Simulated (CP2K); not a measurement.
# AlH2ClO2 (SMILES [OH][Al]([OH])[Cl]): a chain of runs

Aim: a structure relaxation (singlet AlH2ClO2, GFN2-xTB), then energy and gradient (triplet AlH2ClO2, GFN2-xTB), then a structure relaxation (triplet AlH2ClO2, GFN2-xTB), then energy and gradient (singlet AlH2ClO2, GFN2-xTB) of AlClH2O2. 

The calculation is run with CP2K 2026.2.

## 1. Starting point

AlH2ClO2 has 6 atoms, charge 0, and is taken as a singlet. SMILES: `[OH][Al]([OH])[Cl]`. The shape comes from GFN2-xTB, which is rough for such elements, and wasn't checked as a minimum. This is one conformer, not always the lowest. The run starts from this shape.

Bond lengths: O1–Al2 1.650 Å, Al2–O3 1.647 Å, Al2–Cl4 2.028 Å, O1–H5 0.946 Å, O3–H6 0.946 Å. Angles: O1–Al2–O3 120.9°, O1–Al2–Cl4 122.8°, O3–Al2–Cl4 116.3°, Al2–O1–H5 151.7°, Al2–O3–H6 150.7°.

## 2. A structure relaxation at GFN2-xTB (run 1)

Contents of run.inp:

```
&FORCE_EVAL
 METHOD Quickstep
 &DFT
  CHARGE 0
  MULTIPLICITY 1
  &QS
   METHOD XTB
   EPS_DEFAULT 1.0E-10
   &XTB
    GFN_TYPE TBLITE
    &TBLITE
     METHOD GFN2
    &END TBLITE
    CHECK_ATOMIC_CHARGES F
   &END XTB
  &END QS
  &POISSON
   PERIODIC NONE
   POISSON_SOLVER ANALYTIC
  &END POISSON
  # SCF settings
  &SCF
   SCF_GUESS ATOMIC
   EPS_SCF 1.0E-06
   MAX_SCF 150
   ADDED_MOS 4
   &DIAGONALIZATION
    ALGORITHM STANDARD
   &END DIAGONALIZATION
   &MIXING
    METHOD DIRECT_P_MIXING
    ALPHA 0.4
   &END MIXING
  &END SCF
  # extra output
  &PRINT
   &MOMENTS
    PERIODIC F
    REFERENCE COM
    MAX_MOMENT 1
   &END MOMENTS
   &MULLIKEN OFF
   &END MULLIKEN
   &HIRSHFELD OFF
   &END HIRSHFELD
  &END PRINT
 &END DFT
 &SUBSYS
  &CELL
   ABC [angstrom] 12.5 13.7 13.2
   PERIODIC NONE
  &END CELL
  &COORD
   O     -0.282640     1.227500    -0.729300
   Al    -0.153170    -0.294650    -0.105140
   O      0.805010    -0.593570     1.200370
   Cl    -1.142520    -1.887130    -0.878970
   H     -0.630190     1.843740    -1.356700
   H      1.403510    -0.295890     1.869750
  &END COORD
  &TOPOLOGY
   &CENTER_COORDINATES
   &END CENTER_COORDINATES
  &END TOPOLOGY
 &END SUBSYS
&END FORCE_EVAL

# ionic moves
&MOTION
 &GEO_OPT
  OPTIMIZER BFGS
  MAX_ITER 100
  MAX_FORCE 4.5E-04
  RMS_FORCE 3.0E-04
 &END GEO_OPT
 # extra output
 &PRINT
  &TRAJECTORY
   &EACH
    GEO_OPT 1
   &END EACH
  &END TRAJECTORY
  &FORCES ON
   &EACH
    GEO_OPT 1
   &END EACH
  &END FORCES
  &RESTART OFF
  &END RESTART
  &RESTART_HISTORY OFF
  &END RESTART_HISTORY
 &END PRINT
&END MOTION

&GLOBAL
 PROJECT_NAME run
 RUN_TYPE GEO_OPT
 PRINT_LEVEL LOW
&END GLOBAL
```

The run is started by

```console
$ OMP_NUM_THREADS=1 cp2k.psmp -i run.inp > run.out 2>&1
```

What it wrote, shortened:

```text
CP2K| version string:                                       CP2K version 2026.2
[...]
 GLOBAL| Method name                                                        CP2K
[...]
 GLOBAL| Run type                                                        GEO_OPT
[...]
                             - Atoms:                                          6
[...]
                             - Spherical basis functions:                     28
[...]
 Number of electrons:                                                         24
[...]
  *** SCF run converged in    18 steps ***
[...]
 ENERGY| Total FORCE_EVAL ( QS ) energy [hartree]            -14.960454815726782
[...]
 OPT| Step number                                                              0
[...]
 OPT| Total energy [hartree]                                      -14.9604548157
[...]
 OPT| Step number                                                              1
[...]
 OPT| Total energy [hartree]                                      -14.9604549448
[...]
 ***                    GEOMETRY OPTIMIZATION COMPLETED                      ***
[...]
  *** SCF run converged in     1 steps ***
[...]
  Fermi energy:                                                -0.28818591999139
[...]
 TB_DIPOLE| Moment [Debye]          0.57323967       1.68876919       0.21660940
 TB_DIPOLE| Derivative [a.u.]       0.00000000       0.00000000       0.00000000
 ENERGY| Total FORCE_EVAL ( QS ) energy [hartree]            -14.960454944781709
[...]
```

It took 1.2 s on 1 thread of Intel Xeon Platinum 8488C (Sapphire Rapids), shared host; peak memory 0.19 GiB.

## 3. The triplet: energy and forces at GFN2-xTB (run 2)

Contents of run.inp:

```
&global
  project_name run
  run_type ENERGY_FORCE
  print_level MEDIUM
&end global
&force_eval
  method QS
  &dft
    charge 0
    multiplicity 3
    lsd T
    ! Quickstep
    &qs
      method XTB
      eps_default 1.0E-10
      &xtb
        gfn_type TBLITE
        &tblite
          method GFN2
        &end tblite
        check_atomic_charges F
      &end xtb
    &end qs
    &poisson
      periodic NONE
      poisson_solver ANALYTIC
    &end poisson
    &scf
      scf_guess ATOMIC
      eps_scf 1.0E-06
      max_scf 150
      added_mos 4
      &diagonalization
        algorithm STANDARD
      &end diagonalization
      &mixing
        method DIRECT_P_MIXING
        alpha 0.4
      &end mixing
      &smear ON
        method FERMI_DIRAC
        electronic_temperature [K] 300
      &end smear
    &end scf
    ! extra output
    &print
      &moments
        periodic F
        reference COM
        max_moment 1
      &end moments
      &mo ON
        energies T
        occupation_numbers T
        ndigits 6
        &each
          qs_scf 0
        &end each
        add_last NUMERIC
      &end mo
      &hirshfeld OFF
      &end hirshfeld
    &end print
  &end dft
  &subsys
    &cell
      abc [angstrom] 12.5 13.7 13.2
      periodic NONE
    &end cell
    &coord
      O      5.836827     8.099275     5.614091
      Al     5.966464     6.577156     6.238417
      O      6.924465     6.277748     7.543932
      Cl     4.977054     4.984699     5.464564
      H      5.489259     8.715362     4.986749
      H      7.522959     6.575930     8.213107
    &end coord
    &topology
      &center_coordinates
      &end center_coordinates
    &end topology
  &end subsys
  ! extra output
  &print
    &forces ON
    &end forces
  &end print
&end force_eval
```

The run is started by

```console
$ OMP_NUM_THREADS=1 cp2k.psmp run.inp > run.out
```

What it wrote, shortened:

```text
CP2K| version string:                                       CP2K version 2026.2
[...]
 GLOBAL| Method name                                                        CP2K
[...]
 GLOBAL| Run type                                                   ENERGY_FORCE
[...]
                             - Atoms:                                          6
[...]
                             - Spherical basis functions:                     28
[...]
 Number of electrons:                                                         13
[...]
  *** SCF run converged in    17 steps ***
[...]
  Fermi energy:                                                -0.28818589028238
[...]
 TB_DIPOLE| Moment [Debye]          0.57323980       1.68876516       0.21661208
 TB_DIPOLE| Derivative [a.u.]       0.00000000       0.00000000       0.00000000
[...]
 ENERGY| Total FORCE_EVAL ( QS ) energy [hartree]            -14.960454944818231
 FORCES| Atomic forces [hartree/bohr]
 FORCES|   Atom     x               y               z               |f|
 FORCES|      1 -2.28288884E-05  6.21411205E-05 -5.12609821E-05   8.37279241E-05
 FORCES|      2  1.81035871E-05  8.10832926E-06  1.67034234E-05   2.59323971E-05
 FORCES|      3 -8.19345351E-06 -7.32593123E-05  1.59418530E-05   7.54201710E-05
 FORCES|      4 -1.20861190E-06  3.45746022E-06 -1.82750782E-06   4.09323328E-06
 FORCES|      5  7.79995413E-06 -3.37535641E-05  2.37592760E-05   4.20076846E-05
 FORCES|      6  6.32741261E-06  3.33059664E-05 -3.31606253E-06   3.40634675E-05
 FORCES| Sum    -1.04151171E-17 -8.96093096E-17  3.29563579E-17
 FORCES| Total atomic force                                       9.60438678E-17
[...]
```

Wall time 1.1 s (1 thread of Intel Xeon Platinum 8488C (Sapphire Rapids), shared host); peak memory 0.19 GiB.

## 4. The triplet: a structure relaxation at GFN2-xTB (run 3)

Contents of qs.inp:

```
&GLOBAL
   PROJECT_NAME qs
   RUN_TYPE GEO_OPT
   PRINT_LEVEL LOW
&END GLOBAL

&FORCE_EVAL
   METHOD QS
   &DFT
      MULTIPLICITY 3
      UNRESTRICTED_KOHN_SHAM T
      # Quickstep
      &QS
         METHOD XTB
         EPS_DEFAULT 1.0E-10
         &XTB
            GFN_TYPE TBLITE
            &TBLITE
               METHOD GFN2
            &END TBLITE
            CHECK_ATOMIC_CHARGES F
         &END XTB
      &END QS
      # no periodic images
      &POISSON
         PERIODIC NONE
         POISSON_SOLVER ANALYTIC
      &END POISSON
      &SCF
         SCF_GUESS ATOMIC
         EPS_SCF 1.0E-06
         MAX_SCF 150
         ADDED_MOS 4
         &DIAGONALIZATION
            ALGORITHM STANDARD
         &END DIAGONALIZATION
         &MIXING
            METHOD DIRECT_P_MIXING
            ALPHA 0.4
         &END MIXING
         &SMEAR ON
            METHOD FERMI_DIRAC
            ELECTRONIC_TEMPERATURE [K] 300
         &END SMEAR
      &END SCF
      &PRINT
         &MOMENTS
            PERIODIC F
            REFERENCE COM
            MAX_MOMENT 1
         &END MOMENTS
         &MULLIKEN OFF
         &END MULLIKEN
         &HIRSHFELD OFF
         &END HIRSHFELD
      &END PRINT
   &END DFT
   &SUBSYS
      &CELL
         ABC 12.5 13.7 13.2
         PERIODIC NONE
      &END CELL
      &COORD
         O      5.836827     8.099275     5.614091
         Al     5.966464     6.577156     6.238417
         O      6.924465     6.277748     7.543932
         Cl     4.977054     4.984699     5.464564
         H      5.489259     8.715362     4.986749
         H      7.522959     6.575930     8.213107
      &END COORD
      &TOPOLOGY
         &CENTER_COORDINATES
         &END CENTER_COORDINATES
      &END TOPOLOGY
   &END SUBSYS
&END FORCE_EVAL

&MOTION
   &GEO_OPT
      OPTIMIZER BFGS
      MAX_ITER 100
      MAX_FORCE 4.5E-04
      RMS_FORCE 3.0E-04
   &END GEO_OPT
   &PRINT
      &TRAJECTORY
         &EACH
            GEO_OPT 1
         &END EACH
      &END TRAJECTORY
      &FORCES ON
         &EACH
            GEO_OPT 1
         &END EACH
      &END FORCES
      &RESTART OFF
      &END RESTART
      &RESTART_HISTORY OFF
      &END RESTART_HISTORY
   &END PRINT
&END MOTION
```

The run is started by

```console
$ OMP_NUM_THREADS=1 cp2k.psmp -i qs.inp > qs.out 2>&1
```

What it wrote, shortened:

```text
CP2K| version string:                                       CP2K version 2026.2
[...]
 GLOBAL| Method name                                                        CP2K
[...]
 GLOBAL| Run type                                                        GEO_OPT
[...]
                             - Atoms:                                          6
[...]
                             - Spherical basis functions:                     28
[...]
 Number of electrons:                                                         13
[...]
  *** SCF run converged in    17 steps ***
[...]
 ENERGY| Total FORCE_EVAL ( QS ) energy [hartree]            -14.960454944818231
[...]
 OPT| Step number                                                              0
[...]
 OPT| Total energy [hartree]                                      -14.9604549448
[...]
 OPT| Step number                                                              1
[...]
 OPT| Total energy [hartree]                                      -14.9604549985
[...]
 ***                    GEOMETRY OPTIMIZATION COMPLETED                      ***
[...]
  *** SCF run converged in     2 steps ***
[...]
  Fermi energy:                                                -0.28609911198637
[...]
 TB_DIPOLE| Moment [Debye]          0.57363451       1.68972803       0.21679008
 TB_DIPOLE| Derivative [a.u.]       0.00000000       0.00000000       0.00000000
 ENERGY| Total FORCE_EVAL ( QS ) energy [hartree]            -14.960454998470162
[...]
```

It took 1.4 s on 1 thread of Intel Xeon Platinum 8488C (Sapphire Rapids), shared host; peak memory 0.19 GiB.

## 5. Energy and gradient at GFN2-xTB (run 4)

Contents of molecule.inp:

```
&GLOBAL
  PROJECT molecule
  RUN_TYPE ENERGY_FORCE
  PRINT_LEVEL MEDIUM
&END GLOBAL

&FORCE_EVAL
  METHOD QUICKSTEP
  &DFT
    ! Quickstep
    &QS
      METHOD XTB
      EPS_DEFAULT 1.0E-10
      &XTB
        GFN_TYPE TBLITE
        &TBLITE
          METHOD GFN2
        &END TBLITE
        CHECK_ATOMIC_CHARGES F
      &END XTB
    &END QS
    ! isolated system
    &POISSON
      PERIODIC NONE
      POISSON_SOLVER ANALYTIC
    &END POISSON
    ! SCF settings
    &SCF
      SCF_GUESS ATOMIC
      EPS_SCF 1.0E-06
      MAX_SCF 150
      ADDED_MOS 4
      &DIAGONALIZATION
        ALGORITHM STANDARD
      &END DIAGONALIZATION
      &MIXING
        METHOD DIRECT_P_MIXING
        ALPHA 0.4
      &END MIXING
    &END SCF
    &PRINT
      &MOMENTS
        PERIODIC F
        REFERENCE COM
        MAX_MOMENT 1
      &END MOMENTS
      &MO ON
        ENERGIES T
        OCCUPATION_NUMBERS T
        NDIGITS 6
        &EACH
          QS_SCF 0
        &END EACH
        ADD_LAST NUMERIC
      &END MO
      &HIRSHFELD OFF
      &END HIRSHFELD
    &END PRINT
  &END DFT
  &SUBSYS
    &CELL
      ABC 12.5 13.7 13.2
      PERIODIC NONE
    &END CELL
    &COORD
      O      5.836818     8.099289     5.614128
      Al     5.966536     6.577187     6.238549
      O      6.924431     6.277441     7.544074
      Cl     4.977086     4.984760     5.464661
      H      5.489200     8.715297     4.986784
      H      7.522918     6.576013     8.213094
    &END COORD
    &TOPOLOGY
      &CENTER_COORDINATES
      &END CENTER_COORDINATES
    &END TOPOLOGY
  &END SUBSYS
  &PRINT
    &FORCES ON
    &END FORCES
  &END PRINT
&END FORCE_EVAL
```

The run is started by

```console
$ OMP_NUM_THREADS=1 cp2k.psmp -i molecule.inp > molecule.out 2>&1
```

What it wrote, shortened:

```text
CP2K| version string:                                       CP2K version 2026.2
[...]
 GLOBAL| Method name                                                        CP2K
[...]
 GLOBAL| Run type                                                   ENERGY_FORCE
[...]
                             - Atoms:                                          6
[...]
                             - Spherical basis functions:                     28
[...]
 Number of electrons:                                                         24
[...]
  *** SCF run converged in    18 steps ***
[...]
  Fermi energy:                                                -0.28818658597981
[...]
 TB_DIPOLE| Moment [Debye]          0.57363451       1.68973183       0.21678853
 TB_DIPOLE| Derivative [a.u.]       0.00000000       0.00000000       0.00000000
[...]
 ENERGY| Total FORCE_EVAL ( QS ) energy [hartree]            -14.960454998452212
 FORCES| Atomic forces [hartree/bohr]
 FORCES|   Atom     x               y               z               |f|
 FORCES|      1 -4.81788958E-06  2.83345026E-05 -1.82488160E-05   3.40451962E-05
 FORCES|      2  1.46977629E-06  9.27531482E-06 -2.64158407E-06   9.75549454E-06
 FORCES|      3  1.62174137E-06 -5.70675270E-05  2.21968023E-05   6.12538220E-05
 FORCES|      4 -1.49922106E-06  3.92067627E-06 -2.85580250E-06   5.07690596E-06
 FORCES|      5 -2.57188423E-06 -1.33245142E-05  3.89108285E-06   1.41172871E-05
 FORCES|      6  5.79747721E-06  2.88615475E-05 -2.34168254E-06   2.95310539E-05
 FORCES| Sum    -2.08175287E-17  9.92587089E-17  2.77606578E-17
 FORCES| Total atomic force                                       1.05149013E-16
[...]
```

It took 1.2 s on 1 thread of Intel Xeon Platinum 8488C (Sapphire Rapids), shared host; peak memory 0.19 GiB.

## 6. Summary of results

| quantity | value |
| --- | --- |
| run 1, GFN2-xTB: total energy at the end | -14.96045 Eh |
| run 1, GFN2-xTB: dipole moment (from atomic charges alone) | 1.80 D |
| run 4, GFN2-xTB: HOMO energy | -11.68 eV |
| run 4, GFN2-xTB: LUMO energy | -6.95 eV |
| run 4, GFN2-xTB: HOMO–LUMO gap | 4.73 eV |
| run 4, GFN2-xTB: largest force on an atom | 0.003 eV/Å |
| triplet, run 2 | no result (the spin typed was ignored) |
| triplet, run 3 | no result (the spin typed was ignored) |

What this shows: The optimisation (run 1, GFN2-xTB) took 1 steps and changed the energy by -0.000 eV. Mulliken charges (run 4, GFN2-xTB) run from -0.46 on O1 to +0.42 on Al2. 2 of the 4 runs gave no usable result.
